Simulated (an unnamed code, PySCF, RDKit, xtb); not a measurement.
**Solving C2H5CaClSi, step by step**

Given the formula C2H5CaClSi and nothing else, which arrangement of the atoms is the most stable in the gas at 298.15 K, and what are its properties?

Plan: many cheap relaxations first (GFN2-xTB), then density-functional screening, relaxation at PBE-D3(BJ)/def2-SVP, vibrations and a final energy. The numbers are computed, not measured.

7 further runs of the same task are left out: 7 set aside as unsound or not needed.

### 1 Drawing up candidates

All bonding patterns within simple valence rules are listed by program: one Lewis structure each, at most two rings and one unusual centre or charged pair. O–O, O–halogen and N–halogen bonds and N–N–N chains are not drawn. That gives 90 candidates.

c003 C=[C](Cl)[Ca][SiH3]; c005 [CH3][Ca]/[CH]=[SiH]\Cl; c011 C=C[Si@H](Cl)[CaH]; c034 Cl[Si@@H]1C[CH2][Ca]1; c043 Cl[C@H]1C[Si@@H]1[CaH]; c048 C/[Si](Cl)=[CH]/[CaH]; c053 [SiH3]/[C]([CaH])=C\Cl; c054 C/C=[SiH]\[Ca][Cl]; c082 C/[Si]([CaH])=C\Cl; c085 ClC/[SiH]=[CH]\[CaH]; c103 C/C(Cl)=[SiH]/[CaH]; c121 [SiH2]=C(Cl)[CH2][CaH]; c129 [CH3][Ca]/[SiH]=C/Cl; c152 C=[C]([CaH])[SiH2]Cl; c155 C/[C]([CaH])=[SiH]/Cl; c177 Cl[SiH2]/C=[CH]/[CaH]; c178 Cl[C@]1([CaH])C[SiH2]1; c191 [SiH2]=[CH][Ca][CH2]Cl; c208 C/C(Cl)=[SiH]\[CaH]; c215 C=C(Cl)[SiH2][CaH]; c224 [SiH3]/C(Cl)=[CH]/[CaH]; c242 C/[SiH]=[CH]\[Ca][Cl]; c261 [Cl][Ca][C@@H]1C[SiH2]1; c268 Cl[SiH2][C@@H]1[CH2][Ca]1; c276 C[Si@@H]1[Ca][C@@H]1Cl; c280 [SiH3]/C=[CH]\[Ca][Cl]; c284 C=[SiH][C@H](Cl)[CaH]; c290 [CH3][Ca]/[CH]=[SiH]/Cl; c309 Cl[Si]1([CaH])CC1; c314 [CH3][Ca]/[SiH]=C\Cl; c316 C[C@@H]1[Ca][Si@@H]1Cl; c323 C=[CH][Ca][SiH2]Cl; c331 Cl/[SiH]=C\[CH2][CaH]; c360 C/C=[SiH]/[Ca][Cl]; c375 [SiH2]=C[C@H](Cl)[CaH]; c376 C/C=[Si](\Cl)[CaH]; c406 ClC/[SiH]=[CH]/[CaH]; c409 C[C@H]1[Ca][Si@@H]1Cl; c428 C=C[SiH2][Ca][Cl]; c432 C/[SiH]=[CH]/[Ca][Cl]; and 50 more.

Candidates are built by distance geometry, with a force field where one applies, in up to four conformers (letters a to d). 10 starts with atoms placed at random are added, to find patterns that the rules miss.

### 2 Search with GFN2-xTB

All 141 starts are relaxed the same way. One of them, c360a (enumerated, embedded by distance geometry and UFF), in full:

Contents of start.xyz:

```xyz
10
c360a
C     -0.250316    -1.623433     1.092365
C      1.180769    -1.476214     0.759486
Ca     4.153274     0.853634     0.114872
Cl     0.053038     0.662073    -2.231426
Si     1.867360     0.057901     0.650298
H     -0.875773    -1.101957     0.366334
H     -0.413988    -1.239281     2.088555
H     -0.478155    -2.705643     1.101597
H      1.816296    -2.299568     0.484898
H      0.993252     1.269056     0.983812
```

The run is started by

```bash
$ xtb start.xyz --gfn 2 --opt
```

Log (excerpt; [...] marks lines left out):

```text
* xtb version 6.7.1
[...]
          :  # basis functions                  43          :
[...]
          :  # electrons                        26          :
[...]
          :  Hamiltonian                  GFN2-xTB          :
[...]
          :  net charge                          0          :
          :  unpaired electrons                  0          :
[...]
   *** convergence criteria satisfied after 33 iterations ***
[...]
   *** GEOMETRY OPTIMIZATION CONVERGED AFTER 63 ITERATIONS ***
[...]
   *** convergence criteria satisfied after 3 iterations ***
[...]
         ::                     SUMMARY                     ::
         :::::::::::::::::::::::::::::::::::::::::::::::::::::
         :: total energy             -13.568671149063 Eh    ::
         :: gradient norm              0.000134843997 Eh/a0 ::
         :: HOMO-LUMO gap              1.975233915057 eV    ::
         ::.................................................::
         :: SCC energy               -13.695003585263 Eh    ::
         :: -> isotropic ES            0.073228080611 Eh    ::
         :: -> anisotropic ES         -0.004315203276 Eh    ::
         :: -> anisotropic XC          0.000491615130 Eh    ::
         :: -> dispersion             -0.006374485839 Eh    ::
         :: repulsion energy           0.126332436201 Eh    ::
         :: add. restraining           0.000000000000 Eh    ::
         :: total charge              -0.000000000000 e     ::
         :::::::::::::::::::::::::::::::::::::::::::::::::::::
[...]
        13        2.0000           -0.3198078              -8.7024 (HOMO)
        14                         -0.2472192              -6.7272 (LUMO)
[...]
          | TOTAL ENERGY              -13.568671149063 Eh   |
          | GRADIENT NORM               0.000134843997 Eh/α |
          | HOMO-LUMO GAP               1.975233915057 eV   |
           -------------------------------------------------
[...]
```

### 3 The minima found

134 of the 141 relaxations converged; 29 ended on a minimum already found. 105 distinct structures remain, the lowest 22 here:

```csv
label,start,SMILES after,spin,energy (kcal/mol),note
c930a,drawn,[CH3][CH]1[Si][Cl][CaH]1 ‡,singlet,0.0,bonds changed
c323a,drawn,[CH2][CH][SiH][Cl][CaH] ‡,singlet,0.9,bonds changed
c309a,drawn,[Cl][CaH]1[CH2]2[CH2][Si]21 ‡,singlet,4.0,bonds changed
c428a,drawn,C=C[SiH2][Ca][Cl],singlet,7.3,
c582a,drawn,C=C[SiH2][Ca][Cl],singlet,7.3,bonds changed
c532a,drawn,C=C[SiH2][Ca][Cl],singlet,7.9,bonds changed
c428b,drawn,C=C[SiH2][Ca][Cl],singlet,7.9,
c521,random,[Cl][CaH][Si]1[CH2][CH2]1 ‡,singlet,8.7,
c623b,drawn,[CH2][CH][Si][Cl][CaH2] ‡,singlet,10.5,bonds changed
c331b,drawn,[CH2][CH]1[Si][Cl][CaH2]1 ‡,singlet,12.4,bonds changed
c152b,drawn,[CH2][C]1[SiH2][Cl][CaH]1 ‡,singlet,13.1,bonds changed
c975a,drawn,[CH2][C]1[SiH2][Cl][CaH]1 ‡,singlet,13.1,bonds changed
c152a,drawn,[CH2][C]1[SiH2][Cl][CaH]1 ‡,singlet,13.2,bonds changed
c584a,drawn,[SiH3][C]1[CH][CaH]1[Cl] ‡,singlet,14.0,bonds changed
c751a,drawn,[SiH3][C]1[CH][CaH]1[Cl] ‡,singlet,14.0,bonds changed
c800b,drawn,[Cl][Ca][SiH]1CC1,singlet,15.4,bonds changed
c769b,drawn,[CH]1[CH][CaH][Cl][SiH2]1 ‡,singlet,16.7,bonds changed
c376a,drawn,[CH3][CH][SiH][Ca][Cl] ‡,singlet,17.1,bonds changed
c820a,drawn,C=[Si](C)[Ca][Cl],singlet,18.0,bonds changed
c316a,drawn,[CH3][CH]1[SiH][Ca]1[Cl] ‡,singlet,19.2,bonds changed
c034a,drawn,[Cl][Ca]1[CH2][CH2][SiH]1 ‡,singlet,19.4,bonds changed
c864b,drawn,[SiH3]/C=[CH]/[Ca][Cl],singlet,23.1,
```

‡ marks the bonded skeleton alone, with all bonds drawn single: no Lewis structure was assigned that passes a check against the bond lengths.

### 4 Single points on the low minima

A choice of the minima (the low ones first, few conformers of a pattern, up to a cap) and the lowest that fell apart get a single point at r2SCAN-D4/def2-SVP on the tight-binding geometry, and one at HF/STO-3G for comparison. The lowest singlets are also tried as triplets at the same geometry (label ending in t). Within 40 kcal/mol but not screened, among others: c532a, c428b, c152a, c316a, c034a, c864b, c011a, c280a, c709a, c268a and 20 more. The first, c930a:

Contents of input.yaml:

```yaml
crystal:
  periodic: [false, false, false]
  atoms:
    - {symbol: C, position_ang: [0.339770, -1.643339, -1.269516]}
    - {symbol: C, position_ang: [0.072272, -0.760195, -0.062215]}
    - {symbol: Ca, position_ang: [0.630946, 1.655039, 0.176835]}
    - {symbol: Cl, position_ang: [-0.023732, 0.936613, 2.545795]}
    - {symbol: Si, position_ang: [1.250775, -0.724426, 1.299942]}
    - {symbol: H, position_ang: [-0.033442, -2.660991, -1.114881]}
    - {symbol: H, position_ang: [1.411348, -1.713359, -1.472700]}
    - {symbol: H, position_ang: [-0.152538, -1.257658, -2.166654]}
    - {symbol: H, position_ang: [-0.996862, -0.680252, 0.153796]}
    - {symbol: H, position_ang: [1.564420, 3.025226, -0.375519]}
basis:
  gaussian:
    orbitals: def2-SVP
hamiltonian:
  xc: r2scan
  dispersion: d4
scf:
  lower_state_search: "off"
```

The run is started by

```bash
$ dft run input.yaml --threads 2 --pin off --max-ram 4350MiB --events-out events.jsonl --progress --plain --runs-dir runs
```

Log (excerpt; [...] marks lines left out):

```text
Warning: RAYON_NUM_THREADS=2 ignored (pool sized by the plan → 2); use --threads N
Functional definition: r2SCAN
  name "r2SCAN"
[...]
1281 factors; their error is unknown
[...]
mean field -40979.43581287 eV, -1505.9664892639 hartree, gradient 5.4e-6 eV, S^2 0.000000; 0 other end points of the search recorded, 0 dependent functions left out
reference -40979.43584017 eV, -1505.9664902668 hartree; 34, 34 occupied and 79, 79 virtual orbitals, 1281 factors
Total energy: -40979.50653248 eV, -1505.9690881614 hartree
Checks for a lower state left out: stability, starts, cluster_reference, orbital_swaps, neighbouring_geometries, increment
```

Wall time 2.8 s (2 threads of Arm Neoverse V2, shared host); peak memory 0.15 GiB.

Relative energies in kcal/mol, each column from its lowest structure that stays in one piece:

```csv
label,SMILES,spin,GFN2-xTB,HF/STO-3G,r2SCAN-D4/def2-SVP
c800b,[Cl][Ca][SiH]1CC1,singlet,15.4,4.3,0.0
c428a,C=C[SiH2][Ca][Cl],singlet,7.3,0.1,1.3
c582a,C=C[SiH2][Ca][Cl],singlet,7.3,0.0,1.4
c820a,C=[Si](C)[Ca][Cl],singlet,18.0,23.0,1.9
c376a,[CH3][CH][SiH][Ca][Cl] ‡,singlet,17.1,31.7,5.9
c309a,[Cl][CaH]1[CH2]2[CH2][Si]21 ‡,singlet,4.0,50.3,32.3
c323a,[CH2][CH][SiH][Cl][CaH] ‡,singlet,0.9,42.4,37.1
c930a,[CH3][CH]1[Si][Cl][CaH]1 ‡,singlet,0.0,43.4,37.1
c975a,[CH2][C]1[SiH2][Cl][CaH]1 ‡,singlet,13.1,53.9,41.0
c152b,[CH2][C]1[SiH2][Cl][CaH]1 ‡,singlet,13.1,54.8,41.5
c769b,[CH]1[CH][CaH][Cl][SiH2]1 ‡,singlet,16.7,47.9,43.0
c751a,[SiH3][C]1[CH][CaH]1[Cl] ‡,singlet,14.0,53.5,44.1
c584a,[SiH3][C]1[CH][CaH]1[Cl] ‡,singlet,14.0,53.4,44.3
c521,[Cl][CaH][Si]1[CH2][CH2]1 ‡,singlet,8.7,69.7,61.0
c428at,C=C[SiH2][Ca][Cl],triplet,–,–,67.3
c800bt,[Cl][Ca][SiH]1CC1,triplet,–,–,68.5
c331b,[CH2][CH]1[Si][Cl][CaH2]1 ‡,singlet,12.4,101.9,83.8
c623b,[CH2][CH][Si][Cl][CaH2] ‡,singlet,10.5,106.7,95.1
c293,[C]1[C]2[Si][Cl][CaH]12.[H][H].[H][H] ‡,singlet,80.1,175.0,136.0
```

‡ marks the bonded skeleton alone, with all bonds drawn single: no Lewis structure was assigned that passes a check against the bond lengths.

Measured from c800b, GFN2-xTB misplaces c623b by 100 kcal/mol against r2SCAN-D4/def2-SVP, so minima dropped on its energies alone could hide the lowest isomer.

### 5 Patterns that tight binding lost

Some ordinary bonding patterns rearranged or fell apart under GFN2-xTB. Their starts are relaxed at r2SCAN-D4/def2-SVP instead (label ending in r). The first, c003ar:

Contents of input.yaml:

```yaml
crystal:
  periodic: [false, false, false]
  atoms:
    - symbol: C
      position_ang: [0.805652, -1.671254, -0.856025]
    - symbol: C
      position_ang: [0.335428, -2.279603, 0.223015]
    - symbol: Ca
      position_ang: [-1.173040, -2.771842, 2.430398]
    - symbol: Cl
      position_ang: [-1.016529, -1.579651, 1.164499]
    - symbol: Si
      position_ang: [1.920818, 1.172727, 1.408667]
    - symbol: H
      position_ang: [0.330693, -0.749033, -1.214341]
    - symbol: H
      position_ang: [1.599169, -2.145153, -1.411706]
    - symbol: H
      position_ang: [0.631161, 1.444709, 0.844713]
    - symbol: H
      position_ang: [1.802033, 0.062576, 2.398377]
    - symbol: H
      position_ang: [2.870939, 0.690711, 0.291995]
basis:
  gaussian: {orbitals: def2-SVP}
total_charge: 0
magnetization: {spin_polarized: false}
hamiltonian: {xc: {name: r2SCAN}, dispersion: d4}
scf: {lower_state_search: "off"}
relax: {f_tol: 0.01}
```

The run is started by

```bash
$ dft run input.yaml --threads 2 --pin off --max-ram 4350MiB --events-out events.jsonl --progress --plain --runs-dir runs
```

Log (excerpt; [...] marks lines left out):

```text
Warning: RAYON_NUM_THREADS=2 ignored (pool sized by the plan → 2); use --threads N
[...]
[... 2 set-up lines as earlier in the session ...]
[...]
1281 factors; their error is unknown
[...]
mean field -40967.55748314 eV, -1505.5299686976 hartree, gradient 1.5e-6 eV, S^2 0.000000; 0 other end points of the search recorded, 0 dependent functions left out
[...]
reference -40967.55750547 eV, -1505.5299695182 hartree; 34, 34 occupied and 79, 79 virtual orbitals, 1281 factors
[...]
Atom 6 at     1.148509    -2.543194    -2.300966 Å, force     0.000831     0.001106     0.000707 eV/Å
Atom 7 at     1.087856     1.748314     2.249602 Å, force     0.000110     0.001144    -0.000451 eV/Å
Atom 8 at     1.569759    -0.039236     3.412782 Å, force    -0.000241     0.000388     0.001663 eV/Å
Atom 9 at     2.809540     0.522039     1.708013 Å, force     0.000742     0.001413    -0.001186 eV/Å
Dipole moment:    -0.290060    -0.339591    -0.397705 e Å
Checks for a lower state left out: stability, starts, cluster_reference, orbital_swaps, neighbouring_geometries, increment
```

Run time: 2.3 min. Hardware: 2 threads of Arm Neoverse V2, shared host; peak memory 0.16 GiB.

Energies at r2SCAN-D4/def2-SVP after that relaxation, from the lowest structure of the screen (which was not relaxed at this level):

```csv
label,SMILES,spin,energy (kcal/mol)
c003ar,[CH2][C]1[Cl][Ca]123[H][Si]([H]2)[H]3 ‡,singlet,44.7
c011ar,[CH]1[CH2][CaH][Cl][SiH]1 ‡,singlet,18.1
c034ar,[Cl][SiH]1[CH2][CH2][Ca]1 ‡,singlet,24.7
```

‡ marks the bonded skeleton alone, with all bonds drawn single: no Lewis structure was assigned that passes a check against the bond lengths.

[end of part 1 of 3]
